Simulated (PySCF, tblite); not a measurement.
# C7H13As: geometry, infrared bands and NMR shifts

Aim: predict the infrared bands and NMR shifts of C7H13As (`CC#CC[As](C)CC`).

Computed with tblite 0.8.0 and PySCF 2.14.0, with density-fitted response routines of our own, on a single molecule in the gas phase. Atoms count from 0, in the outputs and in this text.

### Step 1. The molecule as given

21 atoms, charge 0, multiplicity 1; geometry from: force field or distance geometry start.

Bonds of the start (Å): C0–C1 1.50, C1–C2 1.20, C2–C3 1.48, C3–As4 1.94, As4–C5 1.99, As4–C6 1.94, C6–C7 1.53, C0–H8 1.11, C0–H9 1.09, C0–H10 1.11, C3–H11 1.12, C3–H12 1.12, C5–H13 1.09, C5–H14 1.13, C5–H15 1.10, C6–H16 1.11, C6–H17 1.10, C7–H18 1.13, C7–H19 1.11, C7–H20 1.09.

### Step 2. Optimising the geometry with GFN2-xTB

What the job is given:

```
{"job": {"kind": "relax", "xc": "GFN2-xTB", "basis": "xTB"}, "charge": 0, "multiplicity": 1}
C      3.641500    -1.708600     0.222000
C      2.703900    -0.566500    -0.013400
C      1.963500     0.362200    -0.170000
C      1.062300     1.516500    -0.387500
As    -0.747900     0.859900    -0.582500
C     -1.962700     2.113600     0.363800
C     -1.108400    -0.887100     0.187400
C     -2.605600    -1.115200    -0.005500
H      4.554600    -1.595700    -0.390500
H      3.133100    -2.637600    -0.051200
H      3.959200    -1.718300     1.282200
H      1.328600     2.039800    -1.335800
H      1.148900     2.269300     0.432400
H     -1.726600     3.143800     0.090100
H     -1.831600     1.931900     1.471100
H     -3.001900     1.832500     0.130000
H     -0.939000    -0.807800     1.285700
H     -0.600000    -1.738300    -0.297300
H     -3.102100    -0.229900     0.485800
H     -2.904700    -1.037200    -1.067200
H     -2.973800    -2.010200     0.504600
```

Command:

```bash
> OMP_NUM_THREADS=1 python probes_run.py task.json out
```

This one command runs all jobs of the session in turn.

What it wrote:

```text
step      E/eV     max force
  0    -649.45833    3.755
  1    -649.76131    3.512
  2    -649.87505    4.254
  3    -650.07798    0.733
  4    -650.12373    0.503
  5    -650.16862    0.430
  6    -650.18917    0.447
  7    -650.21332    0.367
  8    -650.23514    0.405
  9    -650.26420    0.450
 10    -650.29370    0.466
 11    -650.31600    0.437
 12    -650.33256    0.342
 13    -650.35055    0.353
 14    -650.36845    0.417
 15    -650.38637    0.386
 16    -650.40224    0.268
 17    -650.41447    0.214
 18    -650.42285    0.162
 19    -650.42894    0.162
 20    -650.43386    0.153
 21    -650.43812    0.131
 22    -650.44155    0.129
 23    -650.44422    0.127
 24    -650.44643    0.092
 25    -650.44838    0.087
 26    -650.45011    0.095
 27    -650.45175    0.109
 28    -650.45339    0.124
 29    -650.45516    0.119
 30    -650.45719    0.109
 31    -650.45940    0.113
 32    -650.46144    0.094
 33    -650.46310    0.093
 34    -650.46446    0.074
 35    -650.46569    0.082
 36    -650.46688    0.081
 37    -650.46791    0.083
 38    -650.46867    0.060
 39    -650.46923    0.063
 40    -650.46964    0.055
 41    -650.46994    0.038
 42    -650.47019    0.031
 43    -650.47044    0.037
 44    -650.47077    0.056
 45    -650.47124    0.061
 46    -650.47185    0.077
 47    -650.47253    0.085
 48    -650.47315    0.060
 49    -650.47364    0.050
 50    -650.47406    0.049
 51    -650.47447    0.054
 52    -650.47490    0.053
 53    -650.47536    0.061
 54    -650.47589    0.070
 55    -650.47653    0.078
 56    -650.47736    0.120
 57    -650.47840    0.129
 58    -650.47954    0.090
 59    -650.48051    0.073
 60    -650.48123    0.051
 61    -650.48174    0.065
 62    -650.48225    0.066
 63    -650.48295    0.069
 64    -650.48390    0.069
 65    -650.48471    0.054
 66    -650.48530    0.047
 67    -650.48573    0.045
 68    -650.48622    0.053
 69    -650.48671    0.050
 70    -650.48710    0.047
 71    -650.48741    0.040
 72    -650.48773    0.041
 73    -650.48809    0.042
 74    -650.48841    0.032
 75    -650.48858    0.027
 76    -650.48866    0.022
 77    -650.48874    0.023
 78    -650.48884    0.021
 79    -650.48893    0.023
 80    -650.48899    0.017
 81    -650.48905    0.018
 82    -650.48913    0.024
 83    -650.48924    0.026
 84    -650.48938    0.028
 85    -650.48953    0.030
 86    -650.48967    0.026
 87    -650.48983    0.027
 88    -650.49004    0.032
 89    -650.49031    0.042
 90    -650.49058    0.041
 91    -650.49079    0.035
 92    -650.49096    0.028
 93    -650.49116    0.027
 94    -650.49144    0.050
 95    -650.49180    0.060
 96    -650.49213    0.047
 97    -650.49236    0.029
 98    -650.49253    0.031
 99    -650.49273    0.034
100    -650.49301    0.050
101    -650.49339    0.053
102    -650.49381    0.039
103    -650.49419    0.037
104    -650.49444    0.067
105    -650.49450    0.159
106    -650.49470    0.024
107    -650.49480    0.041
108    -650.49496    0.065
109    -650.49510    0.031
110    -650.49533    0.039
111    -650.49566    0.075
112    -650.49621    0.091
113    -650.49705    0.074
114    -650.49787    0.044
115    -650.49833    0.042
116    -650.49850    0.047
117    -650.49866    0.043
118    -650.49882    0.032
119    -650.49904    0.029
120    -650.49924    0.035
121    -650.49948    0.042
122    -650.49969    0.042
123    -650.49990    0.037
124    -650.50010    0.033
125    -650.50026    0.029
126    -650.50051    0.030
127    -650.50077    0.032
128    -650.50112    0.050
129    -650.50153    0.055
130    -650.50203    0.057
131    -650.50255    0.058
132    -650.50308    0.066
133    -650.50363    0.055
134    -650.50412    0.030
135    -650.50434    0.039
136    -650.50450    0.025
137    -650.50460    0.019
138    -650.50467    0.017
139    -650.50470    0.013
140    -650.50473    0.012
141    -650.50474    0.007
```

Along the way: (not every step is listed)

```
step  energy from step 0 (eV)  largest force (eV/Å)
   0                   0.0000                3.7545
   1                  -0.3030                3.5121
   2                  -0.4167                4.2535
   3                  -0.6196                0.7334
   4                  -0.6654                0.5035
   5                  -0.7103                0.4301
   6                  -0.7308                0.4467
   7                  -0.7550                0.3667
   8                  -0.7768                0.4053
  20                  -0.9755                0.1534
  32                  -1.0031                0.0937
  44                  -1.0124                0.0560
  56                  -1.0190                0.1197
  68                  -1.0279                0.0525
  80                  -1.0307                0.0175
  92                  -1.0326                0.0282
 104                  -1.0361                0.0666
 116                  -1.0402                0.0474
 128                  -1.0428                0.0496
 136                  -1.0462                0.0252
 137                  -1.0463                0.0190
 138                  -1.0463                0.0169
 139                  -1.0464                0.0128
 140                  -1.0464                0.0116
 141                  -1.0464                0.0067
```

Close pairs (by a distance rule), those that changed most:

| bond | before (Å) | after (Å) | change (Å) |
| --- | --- | --- | --- |
| C3–As4 | 1.935 | 2.003 | +0.067 |
| C0–C1 | 1.496 | 1.449 | -0.047 |
| As4–C6 | 1.943 | 1.988 | +0.045 |
| C5–H14 | 1.130 | 1.090 | -0.040 |
| C2–C3 | 1.480 | 1.443 | -0.038 |
| C7–H18 | 1.128 | 1.090 | -0.038 |
| C3–H12 | 1.116 | 1.095 | -0.021 |
| C3–H11 | 1.115 | 1.095 | -0.020 |

The final coordinates are the input of the step that follows.

### Step 3. Infrared spectrum with GFN2-xTB

What the job is given:

```
{"job": {"kind": "ir", "xc": "GFN2-xTB", "basis": "xTB"}, "charge": 0, "multiplicity": 1}
C      3.676576    -1.721879    -0.111393
C      2.709581    -0.644644    -0.051572
C      1.918501     0.256123    -0.000633
C      0.944731     1.318570     0.068659
As    -0.759124     0.821395    -0.858589
C     -1.840347     2.260539    -0.037280
C     -1.240807    -0.621290     0.421267
C     -2.599043    -1.241521     0.122116
H      4.482262    -1.463570    -0.798525
H      3.197625    -2.636799    -0.460974
H      4.100484    -1.901036     0.877068
H      1.349982     2.219841    -0.404119
H      0.721162     1.548181     1.116168
H     -1.525265     3.231427    -0.419376
H     -1.735172     2.258849     1.047283
H     -2.892428     2.131464    -0.286508
H     -1.225881    -0.221127     1.439605
H     -0.463521    -1.388198     0.360864
H     -3.388036    -0.492801     0.194341
H     -2.613917    -1.652252    -0.887629
H     -2.826284    -2.044328     0.823460
```

What it wrote:

```text
mode    cm-1     km/mol
  1     -21.3      0.00
  2      32.6      0.33
  3      47.9      0.15
  4      75.9      0.67
  5     136.1      0.25
  6     141.4      0.18
  7     182.2      0.43
  8     192.9      0.83
  9     217.6      3.94
 10     235.8      3.16
 11     258.0      0.72
 12     275.0      2.68
 13     296.7      0.03
 14     340.8      6.91
 15     551.3     33.25
 16     566.7     56.88
 17     577.8     27.98
 18     722.2      8.57
 19     747.3     16.60
 20     780.9     21.89
 21     805.9     25.57
 22     817.3     43.28
 23     974.6     10.41
 24    1007.1      2.87
 25    1022.9      9.40
 26    1027.7      7.21
 27    1069.7      0.62
 28    1106.6      1.93
 29    1154.1      1.54
 30    1217.8     54.40
 31    1231.5      4.21
 32    1250.5      7.18
 33    1309.8      0.71
 34    1392.8      1.10
 35    1409.6      0.78
 36    1414.3      0.82
 37    1454.4      0.28
 38    1461.6      4.70
 39    1462.8      0.78
 40    1463.2      3.27
 41    1470.6      3.41
 42    1497.6      1.91
 43    1502.7      2.53
 44    2404.2      0.57
 45    2892.1     33.34
 46    2908.6     46.38
 47    2917.5     49.51
 48    2942.4     33.75
 49    2974.6     27.81
 50    2983.5     42.01
 51    2993.6     19.62
 52    2994.1     33.36
 53    2996.1     21.30
 54    2997.1     63.67
 55    2998.8     54.76
 56    3005.4     43.45
 57    3007.1     35.72
```

The strongest bands and the atoms that carry them (share of the mass-weighted mode):

| cm⁻¹ | km/mol | atoms |
| --- | --- | --- |
| 567 | 56.9 | C5 68 %, As4 16 % |
| 817 | 43.3 | H14 43 %, C5 14 %, H15 13 %, H13 12 % |
| 1218 | 54.4 | C3 25 %, C2 25 %, C1 24 %, C0 12 % |
| 2909 | 46.4 | H11 73 %, H12 22 % |
| 2918 | 49.5 | H16 84 % |
| 2997 | 63.7 | H19 57 %, H20 30 % |
| 2999 | 54.8 | H15 58 %, H20 17 %, H18 14 % |
| 3005 | 43.5 | H8 54 %, H9 23 %, H10 20 % |

### Step 4. Nuclear shieldings: PBE0/pcSseg-1

The job, as its differences from that of step 3:

```diff
@@ -1,2 +1,2 @@
-{"job": {"kind": "ir", "xc": "GFN2-xTB", "basis": "xTB"}, "charge": 0, "multiplicity": 1}
+{"job": {"kind": "nmr", "xc": "PBE0", "basis": "pcSseg-1"}, "charge": 0, "multiplicity": 1}
 C      3.676576    -1.721879    -0.111393
```

Level: GIAO PBE0/pcSseg-1 NMR shielding, non-relativistic, gas phase.

What it wrote:

```text
coarse grid: 75728 points
cycle   1  E = -2509.4232682012  dE = -1.737e-01  |g| = 8.371e-01  |ddm| = 4.599e+00
cycle   2  E = -2509.4122439579  dE =  1.102e-02  |g| = 7.466e-01  |ddm| = 1.287e+00
cycle   3  E = -2509.5006219966  dE = -8.838e-02  |g| = 1.264e-01  |ddm| = 7.557e-01
cycle   4  E = -2509.5039700572  dE = -3.348e-03  |g| = 3.670e-02  |ddm| = 1.847e-01
cycle   5  E = -2509.5043403623  dE = -3.703e-04  |g| = 6.963e-03  |ddm| = 4.807e-02
cycle   6  E = -2509.5043508959  dE = -1.053e-05  |g| = 3.293e-03  |ddm| = 1.065e-02
cycle   7  E = -2509.5043531623  dE = -2.266e-06  |g| = 1.392e-03  |ddm| = 3.830e-03
final grid: 161368 points
cycle   8  E = -2509.5043454210  dE =  1.618e-06  |g| = 2.944e-03  |ddm| = 5.190e-03
cycle   9  E = -2509.5043368911  dE =  8.530e-06  |g| = 6.558e-03  |ddm| = 7.048e-03
cycle  10  E = -2509.5043475718  dE = -1.068e-05  |g| = 2.170e-04  |ddm| = 4.872e-03
cycle  11  E = -2509.5043475849  dE = -1.304e-08  |g| = 3.256e-05  |ddm| = 2.981e-04
cycle  12  E = -2509.5043475850  dE = -1.000e-10  |g| = 3.702e-06  |ddm| = 2.480e-05
converged SCF energy = -2509.5043475850

GIAO shielding tensors (ppm)
atom      isotropic    diamagn.    paramagn.     s11        s22        s33       span
  0 C      181.885     253.521     -71.636    174.248    174.666    196.741     22.493
  1 C      103.455     269.363    -165.907     20.901     23.689    265.776    244.876
  2 C      104.054     259.101    -155.047     13.618     21.964    276.580    262.962
  3 C      164.495     256.603     -92.108    147.575    164.876    181.034     33.459
  4 As    1401.374    2876.388   -1475.014   1332.290   1377.624   1494.208    161.918
  5 C      172.504     250.210     -77.707    157.344    166.828    193.340     35.996
  6 C      156.625     251.085     -94.461    140.586    153.686    175.602     35.016
  7 C      173.866     245.848     -71.982    162.715    171.177    187.707     24.992
  8 H       29.750      26.381       3.369     24.367     27.804     37.078     12.711
  9 H       29.746      32.150      -2.404     24.107     28.887     36.244     12.138
 10 H       29.743      28.067       1.675     24.465     27.853     36.910     12.445
 11 H       29.287      30.691      -1.404     22.943     28.703     36.216     13.273
 12 H       29.690      33.323      -3.633     24.299     30.005     34.766     10.466
 13 H       30.724      30.152       0.572     25.605     27.539     39.027     13.421
 14 H       31.162      31.992      -0.829     26.620     28.841     38.026     11.405
 15 H       30.613      30.343       0.270     25.319     27.812     38.709     13.389
 16 H       30.541      34.392      -3.851     26.009     30.080     35.533      9.524
 17 H       29.573      34.556      -4.983     23.014     30.278     35.427     12.413
 18 H       30.641      30.061       0.580     24.887     30.382     36.653     11.766
 19 H       30.523      30.024       0.499     25.651     28.781     37.137     11.486
 20 H       30.174      28.442       1.733     24.897     27.113     38.513     13.616
```

It took 2.8 min on 1 thread of Intel Xeon at 2.50GHz, shared host; peak memory 1 GiB.

The references, computed at this level on geometries of the same kind, shield at (ppm): 1H TMS 31.72, 13C TMS 186.9, 75As AsH3 1989. Their shielding less the atom's gives the shift. The references are single molecules in the gas phase. Shifts against hydride references such as AlH4− lie on their own scale. Atoms listed in one row are averaged.

| atoms | environment | σ (ppm) | δ (ppm) |
| --- | --- | --- | --- |
| C1 | alkyne carbon | 103.5 | 83.5 |
| C2 | alkyne carbon | 104.1 | 82.9 |
| C6 | sp3 CH2 bonded to As | 156.6 | 30.3 |
| C3 | propargylic sp3 CH2 bonded to As | 164.5 | 22.4 |
| C5 | methyl carbon bonded to As | 172.5 | 14.4 |
| C7 | methyl carbon | 173.9 | 13.1 |
| C0 | propargylic methyl carbon | 181.9 | 5.0 |
| H11, H12 | hydrogen on a propargylic sp3 CH2 bonded to As | 29.49 | 2.23 |
| H8, H9, H10 | hydrogen on a propargylic methyl carbon | 29.75 | 1.97 |
| H16, H17 | hydrogen on an sp3 CH2 bonded to As | 30.06 | 1.66 |
| H18, H19, H20 | hydrogen on a methyl carbon | 30.45 | 1.27 |
| H13, H14, H15 | hydrogen on a methyl carbon bonded to As | 30.83 | 0.88 |
| As4 | arsenic bonded to 3 C | 1401 | 587 |

The run also stored atomic charges by several schemes (e):

```csv
atoms,Mulliken,IAO,Hirshfeld,ESP fit
C0,-0.19,-0.43,-0.10,-0.66
C1,-0.30,-0.07,-0.06,0.32
C2,-0.01,-0.07,-0.07,-0.58
C3,-0.35,-0.45,-0.11,0.19
As4,0.14,0.51,0.22,-0.13
C5,-0.42,-0.62,-0.18,-0.45
C6,-0.40,-0.43,-0.12,0.15
C7,-0.26,-0.41,-0.12,-0.41
```

Mayer bond orders: C0–C1 1.23, C1–C2 2.54, C2–C3 1.13, C3–As4 0.97, As4–C5 1.02, As4–C6 0.99, C6–C7 1.04.

The fields below are evaluated on a grid from the run's orbitals.

Frontier orbitals at PBE0/pcSseg-1, with the share of their density that lies nearest to each atom:

```
orbital  energy (eV)                                   lies on
   HOMO        -6.54  As4 49 %; C1 11 %; C2, C3 about 8 % each
   LUMO         0.69   As4 34 %; C1, C3 about 9 % each; C2 6 %
```

ELF in a plane through or near 9 of the atoms.

Ten even steps from ' ' (0.00) to '@' (1.00):
```
                                                        
                                                        
                                                        
                        ====      ..--::                
                      ==@@@@**    %%@@@@::              
                      ==@@@@##    %%@@@@--              
              ..====--==##**++....**##**--..            
              --####++%%--::##==++**##++@@%%--          
      ..**++::++**%%==..%%####--==##++%%@@@@++          
      --##%%++%%==--%%**--..----==--::==%%**..          
      ..++++%%**##**##++    ==%%%%::                    
        ..++####::--==  ..####::++--::%%##              
        ..%%@@@@::      %%@@@@++@@**%%@@@@%%            
          %%@@@@::      %%@@%%--**%%--@@@@##            
          ..----        ..::    ++****----              
                                ++%%##..                
                                ::++==                  
                                                        
                                                        
                                                        
```
The map spans 14.7 Å across and 11.0 Å up, centred on the molecule. Atoms in the plane (x, y in Å): C0 (-4.0, -0.4), C1 (-2.8, 0.3), C2 (-1.7, 0.9), C3 (-0.4, 1.6), C5 (2.5, 1.5), C7 (2.0, -2.1), H11 (-0.5, 2.6), H17 (0.0, -1.5), H18 (3.0, -1.6).

On the surface of density 0.002 e/bohr³ the electrostatic potential runs from -1.00 V near As4 to 0.74 V near H12.

### Step 5. Summary of results

| quantity | value |
| --- | --- |
| strongest single infrared mode (GFN2-xTB) | 2997 cm⁻¹, 64 km/mol |
| zero-point energy (GFN2-xTB) | 108.5 kcal/mol |
| 13C shifts against TMS (PBE0/pcSseg-1) | 83.5, 82.9, 30.3, 22.4, 14.4, 13.1, 5.0 ppm |
| 1H shifts against TMS (PBE0/pcSseg-1, means over atoms taken as alike) | 2.23, 1.97, 1.66, 1.27, 0.88 ppm |
| 75As shifts against AsH3 (PBE0/pcSseg-1) | 587 ppm |
| surface potential, least and greatest | -1.00 V and 0.74 V |

**Reading.** Over 141 steps the energy fell by 1.046 eV; of the close pairs, C3–As4 changed most, 1.935 to 2.003 Å. The lowest mode is imaginary (21i cm⁻¹), so the xTB geometry is not a minimum. GFN2-xTB is a fitted tight-binding method: band positions and strengths are rough. Its intensities can rank the bands wrongly. At PBE0/pcSseg-1: The widest tensor belongs to C2: span 263 ppm, with a paramagnetic part of -155 ppm. Spin-orbit coupling is left out, which matters for shieldings and couplings at and beside the heavy atoms.
